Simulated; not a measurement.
# SbW3: one candidate structure, part 4 of 4

Aim: relax SbW3 from this start, A15 type (Pm-3n, No. 223), and see where it ends.

DFT PBE, scalar-relativistic, plane waves, PAW. The steps go on from the part before.

### 7 Random kick, then relaxation (candidate A)

Atoms are moved at random (σ = 0.05 Å a coordinate) and the cell is strained at random by about 1.5 %.

The input, input.yaml:

```yaml
crystal:
  lattice:
    - [5.1197643498, 0.0409925444, 0.0091442859]
    - [0.0409925444, 5.1593364291, -0.1247643525]
    - [0.0091442859, -0.1247643525, 5.1507915624]
  atoms:
    - { symbol: Sb, position: [-0.0004612151, -0.00374529, -0.0032019934] }
    - { symbol: Sb, position: [0.48971117, 0.4926734743, 0.5082129804] }
    - { symbol: W, position: [0.0019244502, 0.4978970346, 0.2569348477] }
    - { symbol: W, position: [0.0032173214, 0.5014944115, 0.75551931] }
    - { symbol: W, position: [0.2559746586, 0.0162567026, 0.4995301016] }
    - { symbol: W, position: [0.7516577453, -0.0006246141, 0.5001701433] }
    - { symbol: W, position: [0.4960396175, 0.7599055756, -0.0062257437] }
    - { symbol: W, position: [0.5019362521, 0.2361427054, -0.0109396459] }
basis:
  ecutwfc: 420
kpoints:
  mp_grid: { grid: [6, 6, 6] }
hamiltonian:
  xc: pbe
scf:
  occupations: { method: gaussian, width: 0.1 }
output:
  forces: true
  stress: true
  eigenvalues: true
relax:
  adjacent_minimum: "off"
  f_tol: 0.015
  max_steps: 120
  cell: { stress_tol: 0.15 }
```

On the command line:

```bash
$ dft run input.yaml --threads 1 --pin off --max-ram 2560MiB --backend cpu --events-out ev --progress --plain --runs-dir out
```

Standard output:

```text
Warning: RAYON_NUM_THREADS=1 ignored (pool sized by the plan → 1); use --threads N
Engine: dft, x86_64-unknown-linux-gnu
Pseudopotentials: kind: paw
Pseudopotential: Sb, paw, valence charge 15, recommended cutoff 420 eV (normal), Sb.paw
Pseudopotential: W, paw, valence charge 14, recommended cutoff 420 eV (normal), W.paw
Functional definition: PBE
  parameter kappa = 0.804
  parameter beta = 0.06672455060314922
  exchange = pbe_x(kappa = kappa, mu = beta*pi^2/3)
  correlation = pbe_c(beta = beta)
Crystal: 8 atoms, lattice volume = 135.967 Å³
Basis set: ecut = 420 eV, 2659 PW (Γ), exchange–correlation on 72×72×72 points (8 copies of the dense FFT grid, shifted against one another)
Bands: 69, of which v1, the nominal top of the filled ones, is band 57 counted from 1 (56 counted from 0)
Symmetry: 1 space group operations
Space group: P1 (ITA 1), of the structure as read, at distance tolerance 5.1e-5 Å
k-points: 112 of 216 (time reversal used)
Non-local potential: Sb, projectors of the file, l = 0: 2, l = 1: 2, l = 2: 2, l = 3: 2
Non-local potential: W, projectors of the file, l = 0: 3, l = 1: 2, l = 2: 2, l = 3: 1
PAW form: soft (Blöchl's): semilocal exchange-correlation on the pseudo side does not see the compensation charge
PAW one-centre angular grid: Sb, 590 points (default); XC on 64 Gauss nodes
PAW one-centre angular grid: W, 590 points (default); XC on 64 Gauss nodes
Initial density: superposition of atomic densities (neutral atoms: chi_scale 0, normalization atom), corrected by the library's trained network
Initial wavefunctions: pseudopotential atomic-orbital guess
Functional: x = pbe(κ = 0.804, μ = 0.2195149727645171), c = pbe(β = 0.06672455060314922)
SCF iter   1: F=—  HF=-75273.407165 eV  |F-HF|=—  |Δ(HF+E_count)|=         —  Δρ=6.94e-3  dr2=5.19e-2  ethr=1.77e-3  ⟨swp⟩=5.9  Hψ=30422  notcnv=0
preconditioner: auto → Kerker (q_TF=auto, 2.649 Å⁻¹)  [metal: Δε(μ)=0.004 eV  Ē_g=5.979 eV  σ=0.100 eV  W_gap=0.02  n_scr=32 (ndim 8)  ℏωp=21.6 eV  f_vac=0.000  D(μ)=5.65/eV (n_scr^D=46)]
SCF iter   2: F=—  HF=-75273.397464 eV  |F-HF|=—  |Δ(HF+E_count)|=   9.70e-3  Δρ=4.08e-3  dr2=1.82e-2  ethr=4.55e-5  ⟨swp⟩=1.0  Hψ=8962  notcnv=0
SCF iter   3: F=—  HF=-75273.393101 eV  |F-HF|=—  |Δ(HF+E_count)|=   4.36e-3  Δρ=4.32e-4  dr2=1.54e-4  ethr=1.60e-5  ⟨swp⟩=2.0  Hψ=9438  notcnv=0
SCF iter   4: F=—  HF=-75273.393093 eV  |F-HF|=—  |Δ(HF+E_count)|=   7.91e-6  Δρ=9.67e-5  dr2=9.16e-6  ethr=1.35e-7  ⟨swp⟩=2.1  Hψ=13047  notcnv=0
SCF iter   5: F=—  HF=-75273.393050 eV  |F-HF|=—  |Δ(HF+E_count)|=   4.34e-5  Δρ=1.91e-5  dr2=4.16e-7  ethr=8.03e-9  ⟨swp⟩=2.1  Hψ=10735  notcnv=0
SCF iter   6: F=-75273.393050 eV  HF=-75273.393050 eV  |F-HF|=3.00e-9  |Δ(HF+E_count)|=   3.78e-8  Δρ=4.13e-6  dr2=1.74e-8  ethr=8.77e-11  ⟨swp⟩=9.4  Hψ=31615  notcnv=0
SCF 1 converged in 6 iterations: F = -75273.393050 eV  dr2 = 1.74e-8
relax step   1: F+E_penalty+E_count = -75273.39304977 eV  Δ(F+E_penalty+E_count) = +0.000e0 eV  max|allowed force component| = 1.855e0 eV/Å  Δτ_max = 0.0000 Å  P = +2.080 GPa  Ω = 135.967 Å³  (6 SCF iters, dr2 threshold 1.00e-7 eV, accepted)
Crystal: 8 atoms, lattice volume = 136.170 Å³
Basis set: ecut = 420 eV, 2667 PW (Γ), exchange–correlation on 72×72×72 points (8 copies of the dense FFT grid, shifted against one another)
Initial density: handed on by an earlier stage of this run
Initial wavefunctions: those handed on with the density
iter 1 solved again at ethr=8.73e-4 eV; its pass at ethr=3.10e-3 eV (dr2=9.95e-1 eV) is discarded
SCF iter   1: F=—  HF=-75273.633158 eV  |F-HF|=—  |Δ(HF+E_count)|=         —  Δρ=1.98e-2  dr2=9.99e-1  ethr=8.73e-4  ⟨swp⟩=1.0  Hψ=43130  notcnv=0
preconditioner: auto → Kerker (q_TF=auto, 2.649 Å⁻¹)  [metal: Δε(μ)=0.003 eV  Ē_g=5.967 eV  σ=0.100 eV  W_gap=0.02  n_scr=32 (ndim 8)  ℏωp=21.6 eV  f_vac=0.000  D(μ)=5.72/eV (n_scr^D=56)]
SCF iter   2: F=—  HF=-75273.499284 eV  |F-HF|=—  |Δ(HF+E_count)|=   1.34e-1  Δρ=1.09e-2  dr2=3.76e-1  ethr=8.73e-4  ⟨swp⟩=1.3  Hψ=7766  notcnv=0
SCF iter   3: F=—  HF=-75273.420885 eV  |F-HF|=—  |Δ(HF+E_count)|=   7.84e-2  Δρ=1.59e-3  dr2=8.58e-3  ethr=3.30e-4  ⟨swp⟩=2.0  Hψ=12849  notcnv=0  defer=1
SCF iter   4: F=—  HF=-75273.418711 eV  |F-HF|=—  |Δ(HF+E_count)|=   2.17e-3  Δρ=5.13e-4  dr2=4.08e-4  ethr=7.53e-6  ⟨swp⟩=2.0  Hψ=10246  notcnv=0  defer=1
SCF iter   5: F=—  HF=-75273.418565 eV  |F-HF|=—  |Δ(HF+E_count)|=   1.46e-4  Δρ=9.51e-5  dr2=1.38e-5  ethr=3.58e-7  ⟨swp⟩=2.0  Hψ=11437  notcnv=0  defer=1
SCF iter   6: F=-75273.418562 eV  HF=-75273.418562 eV  |F-HF|=4.20e-8  |Δ(HF+E_count)|=   2.70e-6  Δρ=1.43e-5  dr2=2.43e-7  ethr=7.02e-10  ⟨swp⟩=6.0  Hψ=37663  notcnv=0
SCF 2 converged in 6 iterations: F = -75273.418562 eV  dr2 = 2.43e-7
relax step   2: F+E_penalty+E_count = -75273.41856227 eV  Δ(F+E_penalty+E_count) = -2.551e-2 eV  max|allowed force component| = 1.740e0 eV/Å  Δτ_max = 0.1920 Å  P = +1.683 GPa  Ω = 136.170 Å³  energy of the carried Pulay correction = -9.198e-5 eV  (6 SCF iters, dr2 threshold 8.00e-7 eV, accepted)
Crystal: 8 atoms, lattice volume = 136.541 Å³
Basis set: ecut = 420 eV, 2677 PW (Γ), exchange–correlation on 72×72×72 points (8 copies of the dense FFT grid, shifted against one another)
iter 1 solved again at ethr=2.91e-4 eV; its pass at ethr=3.10e-3 eV (dr2=3.32e-1 eV) is discarded
SCF iter   1: F=—  HF=-75273.826936 eV  |F-HF|=—  |Δ(HF+E_count)|=         —  Δρ=1.04e-2  dr2=3.35e-1  ethr=2.91e-4  ⟨swp⟩=1.0  Hψ=34414  notcnv=0
preconditioner: auto → Kerker (q_TF=auto, 2.647 Å⁻¹)  [metal: Δε(μ)=0.001 eV  Ē_g=5.939 eV  σ=0.100 eV  W_gap=0.01  n_scr=32 (ndim 8)  ℏωp=21.6 eV  f_vac=0.000  D(μ)=5.46/eV (n_scr^D=32)]
SCF iter   2: F=—  HF=-75273.783951 eV  |F-HF|=—  |Δ(HF+E_count)|=   4.30e-2  Δρ=5.64e-3  dr2=1.27e-1  ethr=2.91e-4  ⟨swp⟩=1.0  Hψ=7729  notcnv=0
SCF iter   3: F=—  HF=-75273.758846 eV  |F-HF|=—  |Δ(HF+E_count)|=   2.51e-2  Δρ=9.11e-4  dr2=3.07e-3  ethr=1.11e-4  ⟨swp⟩=2.0  Hψ=10882  notcnv=0
SCF iter   4: F=—  HF=-75273.758067 eV  |F-HF|=—  |Δ(HF+E_count)|=   7.79e-4  Δρ=2.70e-4  dr2=1.11e-4  ethr=2.69e-6  ⟨swp⟩=2.0  Hψ=10182  notcnv=0
SCF iter   5: F=—  HF=-75273.757891 eV  |F-HF|=—  |Δ(HF+E_count)|=   1.76e-4  Δρ=5.07e-5  dr2=3.42e-6  ethr=9.70e-8  ⟨swp⟩=2.0  Hψ=11374  notcnv=0
SCF iter   6: F=-75273.757890 eV  HF=-75273.757890 eV  |F-HF|=3.23e-9  |Δ(HF+E_count)|=   4.63e-7  Δρ=7.41e-6  dr2=5.86e-8  ethr=7.02e-10  ⟨swp⟩=8.4  Hψ=32296  notcnv=0
SCF 3 converged in 6 iterations: F = -75273.757890 eV  dr2 = 5.86e-8
relax step   3: F+E_penalty+E_count = -75273.75789024 eV  Δ(F+E_penalty+E_count) = -3.393e-1 eV  max|allowed force component| = 2.568e-2 eV/Å  Δτ_max = 0.1143 Å  P = -0.563 GPa  Ω = 136.541 Å³  energy of the carried Pulay correction = -2.599e-4 eV  (6 SCF iters, dr2 threshold 8.00e-7 eV, accepted)
Crystal: 8 atoms, lattice volume = 135.862 Å³
Basis set: ecut = 420 eV, 2601 PW (Γ), exchange–correlation on 72×72×72 points (8 copies of the dense FFT grid, shifted against one another)
iter 1 solved again at ethr=2.94e-7 eV; its pass at ethr=3.10e-3 eV (dr2=3.35e-4 eV) is discarded
SCF iter   1: F=—  HF=-75273.758609 eV  |F-HF|=—  |Δ(HF+E_count)|=         —  Δρ=5.05e-4  dr2=3.53e-4  ethr=2.94e-7  ⟨swp⟩=3.1  Hψ=35867  notcnv=0
preconditioner: auto → Kerker (q_TF=auto, 2.650 Å⁻¹)  [metal: Δε(μ)=0.014 eV  Ē_g=5.969 eV  σ=0.100 eV  W_gap=0.08  n_scr=32 (ndim 8)  ℏωp=21.6 eV  f_vac=0.000  D(μ)=5.38/eV (n_scr^D=32)]
SCF iter   2: F=—  HF=-75273.758411 eV  |F-HF|=—  |Δ(HF+E_count)|=   1.99e-4  Δρ=2.93e-4  dr2=1.29e-4  ethr=2.94e-7  ⟨swp⟩=1.0  Hψ=7729  notcnv=0
SCF iter   3: F=—  HF=-75273.758377 eV  |F-HF|=—  |Δ(HF+E_count)|=   3.34e-5  Δρ=3.72e-5  dr2=3.12e-6  ethr=1.13e-7  ⟨swp⟩=2.0  Hψ=10207  notcnv=0
iter 4 did not close the SCF: its close was put off for the readings that it lacked (scf_convergence_deferred on its scf_iter line)
SCF iter   4: F=-75273.758376 eV  HF=-75273.758376 eV  |F-HF|=1.14e-7  |Δ(HF+E_count)|=   9.74e-7  Δρ=9.51e-6  dr2=1.63e-7  ethr=2.73e-9  ⟨swp⟩=2.0  Hψ=10311  notcnv=0
iter 5 did not close the SCF: its close was put off for the readings that it lacked (scf_convergence_deferred on its scf_iter line)
SCF iter   5: F=-75273.758376 eV  HF=-75273.758376 eV  |F-HF|=5.33e-9  |Δ(HF+E_count)|=   4.61e-8  Δρ=2.25e-6  dr2=8.44e-9  ethr=1.43e-10  ⟨swp⟩=2.0  Hψ=11448  notcnv=0
SCF iter   6: F=-75273.758376 eV  HF=-75273.758376 eV  |F-HF|=1.02e-10  |Δ(HF+E_count)|=   1.83e-9  Δρ=4.21e-7  dr2=2.40e-10  ethr=7.41e-12  ⟨swp⟩=1.2  Hψ=20022  notcnv=0
SCF 4 converged in 6 iterations: F = -75273.758376 eV  dr2 = 2.40e-10
relax step   4: F+E_penalty+E_count = -75273.75837628 eV  Δ(F+E_penalty+E_count) = -4.860e-4 eV  max|allowed force component| = 1.775e-3 eV/Å  Δτ_max = 0.0040 Å  P = +0.623 GPa  Ω = 135.862 Å³  energy of the carried Pulay correction = +4.770e-5 eV  (6 SCF iters, dr2 threshold 8.00e-7 eV, accepted)
Crystal: 8 atoms, lattice volume = 136.214 Å³
iter 1 solved again at ethr=3.57e-8 eV; its pass at ethr=3.10e-3 eV (dr2=4.07e-5 eV) is discarded
SCF iter   1: F=—  HF=-75273.759057 eV  |F-HF|=—  |Δ(HF+E_count)|=         —  Δρ=1.35e-4  dr2=3.96e-5  ethr=3.57e-8  ⟨swp⟩=3.0  Hψ=35625  notcnv=0
preconditioner: auto → Kerker (q_TF=auto, 2.649 Å⁻¹)  [metal: Δε(μ)=0.013 eV  Ē_g=5.954 eV  σ=0.100 eV  W_gap=0.08  n_scr=32 (ndim 8)  ℏωp=21.6 eV  f_vac=0.000  D(μ)=5.45/eV (n_scr^D=32)]
SCF iter   2: F=—  HF=-75273.758906 eV  |F-HF|=—  |Δ(HF+E_count)|=   1.51e-4  Δρ=8.28e-5  dr2=1.55e-5  ethr=3.48e-8  ⟨swp⟩=1.2  Hψ=7753  notcnv=0
iter 3 did not close the SCF: its close was put off for the readings that it lacked (scf_convergence_deferred on its scf_iter line)
SCF iter   3: F=-75273.758902 eV  HF=-75273.758902 eV  |F-HF|=1.70e-7  |Δ(HF+E_count)|=   4.22e-6  Δρ=1.06e-5  dr2=2.37e-7  ethr=1.36e-8  ⟨swp⟩=2.0  Hψ=10241  notcnv=0
iter 4 did not close the SCF: its close was put off for the readings that it lacked (scf_convergence_deferred on its scf_iter line)
SCF iter   4: F=-75273.758902 eV  HF=-75273.758902 eV  |F-HF|=4.79e-9  |Δ(HF+E_count)|=   7.91e-8  Δρ=1.89e-6  dr2=4.97e-9  ethr=2.08e-10  ⟨swp⟩=3.0  Hψ=14701  notcnv=0
iter 5 did not close the SCF: its close was put off for the readings that it lacked (scf_convergence_deferred on its scf_iter line)
SCF iter   5: F=-75273.758902 eV  HF=-75273.758902 eV  |F-HF|=3.35e-10  |Δ(HF+E_count)|=   3.29e-9  Δρ=6.44e-7  dr2=6.05e-10  ethr=4.36e-12  ⟨swp⟩=2.0  Hψ=11222  notcnv=0
Step cancelled. What follows is not a result of the run: it is the report of the last solve that finished, which converged after 6 SCF iterations.
Free energy (F): -75273.758376 eV
Harris-Foulkes:  -75273.758376 eV  (|F-HF|=1.02e-10)
Internal energy: -75273.731391 eV  (E = F + TS)
E sigma→0 (E₀):  -75273.744883 eV
Entropy (-TS):   -0.026986 eV (-3.373 meV/atom)
Fermi energy:    21.325132 eV
--- Per-component energies (eV) ---
  E_band       = -658.618788
  E_kinetic    = 3127.460157
  E_local      = -6072.003106  (includes V_loc(G=0)·N_el)
  E_nonlocal   = 742.430112
  E_hartree    = 2465.910369
  E_xc         = -1880.194947
  E_vxc        = -1628.347633  (∫ρ·V_xc dr)
  E_paw        = -60538.562218  (= ΣΔE_a)
  E_vpaw       = -1759.978259  (= ΣTr[D̂ρ^β])
  E_aug_tail   = -0.000392  (compensation charges beyond the density's cutoff)
  E_ewald      = -13118.771366
  E_smearing   = -0.026986  (= −TS)
  E_closure    = 0.000000  (closes the sum)
  Σ components = -75273.758376   (vs F -75273.758376, Δ=0.00e0)
--- Forces (eV/Å), atoms counted from 1 ---
  atom   1  Sb     0.00026643    -0.00032301    -0.00053846
  atom   2  Sb    -0.00113338    -0.00004005     0.00013289
  atom   3  W     -0.00030688     0.00177446     0.00061201
  atom   4  W      0.00111961     0.00014607    -0.00049359
  atom   5  W     -0.00003037    -0.00000930     0.00105284
  atom   6  W      0.00031226    -0.00150379    -0.00002909
  atom   7  W      0.00032312     0.00003103     0.00091832
  atom   8  W     -0.00054065    -0.00007679    -0.00165513
  max |Σ_I F_I| component: 1.01e-5 eV/Å
--- Stress (GPa, compression-positive) ---
        0.553058       0.000458       0.001497
        0.000458       0.553770      -0.006229
        0.001497      -0.006229       0.544843
  P = ⅓ Tr σ = 0.5506 GPa (5.506 kbar)
--- Band table (eV; the first three rows and the last of 112) ---
  k-point 0: bands = ["-53.1216", "-53.0932", "-53.0932", "-52.9758", "-52.9758", "-52.9758", "-18.0873", "-18.0871", "-17.9687", "-17.5941", "-17.5941", "-17.5939", "-17.3077", "-17.3076", "-17.3075", "-17.2995", "-17.2994", "-17.2992", "-17.2196", "-17.2194", "-17.2193", "-16.5188", "-16.5186", "-16.5186", "-8.7497", "-8.7497", "-8.7405", "-8.7404", "-8.7318", "-8.7316", "-8.7316", "-8.7310", "-8.7309", "-8.7308", "8.0792", "9.8557", "14.9661", "14.9662", "14.9663", "15.4864", "15.4867", "15.4870", "15.7965", "15.7967", "16.6700", "17.2205", "17.2209", "17.2209", "17.9239", "18.7109", "18.7110", "18.7112", "19.3427", "19.3431", "20.5773", "22.1483", "22.1489", "22.1492", "22.6348", "22.6349", "23.4107", "23.4110", "23.7861", "23.7861", "23.7864", "23.9288", "23.9291", "23.9294", "24.2342"]
  k-point 1: bands = ["-53.1180", "-53.0946", "-53.0872", "-52.9843", "-52.9758", "-52.9758", "-18.0840", "-18.0485", "-17.9218", "-17.5913", "-17.5912", "-17.5713", "-17.3367", "-17.3367", "-17.3182", "-17.3017", "-17.2660", "-17.2660", "-17.2261", "-17.2260", "-17.2254", "-16.6300", "-16.5188", "-16.5188", "-8.7492", "-8.7482", "-8.7410", "-8.7403", "-8.7334", "-8.7334", "-8.7317", "-8.7312", "-8.7311", "-8.7310", "8.2462", "9.8080", "14.7116", "14.8012", "15.0139", "15.0139", "15.5718", "15.5720", "15.9281", "16.3249", "17.0100", "17.2450", "17.2535", "17.2535", "18.0002", "18.6946", "18.7169", "18.7170", "19.3854", "19.3915", "21.0501", "21.6677", "22.0123", "22.0126", "22.4586", "22.7781", "23.0282", "23.1602", "23.4614", "23.4615", "23.6130", "23.6674", "23.6675", "24.0808", "24.0982"]
  k-point 2: bands = ["-53.1108", "-53.0985", "-53.0678", "-53.0073", "-52.9758", "-52.9758", "-18.0746", "-18.0444", "-17.6827", "-17.5861", "-17.5860", "-17.5130", "-17.3695", "-17.3546", "-17.3545", "-17.2857", "-17.2491", "-17.2491", "-17.2416", "-17.2293", "-17.2292", "-16.9260", "-16.5193", "-16.5193", "-8.7478", "-8.7454", "-8.7422", "-8.7403", "-8.7374", "-8.7374", "-8.7316", "-8.7313", "-8.7309", "-8.7309", "8.6894", "9.6256", "14.0516", "14.0677", "15.0729", "15.0729", "15.8080", "15.8080", "16.6000", "17.1104", "17.3912", "17.4271", "17.4272", "17.5639", "18.1998", "18.5113", "18.5113", "18.6166", "19.1692", "19.2805", "20.7068", "21.8356", "21.8358", "22.0624", "22.2722", "22.6472", "22.7780", "22.8190", "22.8192", "22.9393", "22.9414", "23.5273", "23.5274", "24.2084", "24.2084"]
  k-point 111: bands = ["-53.0396", "-53.0396", "-53.0395", "-53.0395", "-53.0395", "-53.0395", "-17.5376", "-17.5376", "-17.4231", "-17.4231", "-17.4230", "-17.4230", "-17.4230", "-17.4229", "-17.2725", "-17.2724", "-17.2724", "-17.2724", "-17.2449", "-17.2449", "-17.2448", "-17.2448", "-17.2448", "-17.2446", "-8.7406", "-8.7406", "-8.7406", "-8.7406", "-8.7392", "-8.7392", "-8.7391", "-8.7391", "-8.7390", "-8.7390", "9.9731", "9.9732", "14.7236", "14.7237", "14.7238", "14.7239", "14.7240", "14.7242", "17.8077", "17.8079", "17.8082", "17.8083", "17.8087", "17.8089", "19.4552", "19.4554", "19.4555", "19.4555", "19.4782", "19.4782", "19.4784", "19.4786", "19.4789", "19.4792", "22.3041", "22.3044", "22.3046", "22.3047", "22.3049", "22.3051", "23.0425", "23.0426", "23.0429", "23.0432", "23.0433"]
End of that report.
Error: SIGTERM received: cancelled by the caller after 5 completed SCF iterations
```

Wall time 13 min (1 thread of AMD EPYC 7R43 (Zen 3), shared host).

Time ran out before the run ended; nothing from it is used below.

### 8 What came out

The summary covers parts 1 to 4.

Formation energies count from the elements, computed with the same settings in runs not shown here.

Rows marked E are candidates relaxed earlier by the same steps.

```
candidate                              start  space group at the end  atoms  volume (Å³/atom)  energy above the lowest (meV/atom)  gap on the mesh (eV)  formation energy (eV/atom)
        A          A15 type (Pm-3n, No. 223)                   Pm-3n      8             17.03                                 0.0                  0.00                      +0.522
       E1  BiF3 (D0_3) type (Fm-3m, No. 225)                   Fm-3m      4             17.10                               116.1                  0.00                      +0.638
```

In words: The lowest is A, in Pm-3n; E1 follows 116 meV/atom higher. The ranking holds among these candidates alone. The lowest formation energy here, +0.52 eV/atom, is positive, so the elements lie lower than the structures tried; another structure of the compound can lie lower. The runs treat Sb, W without spin-orbit coupling.
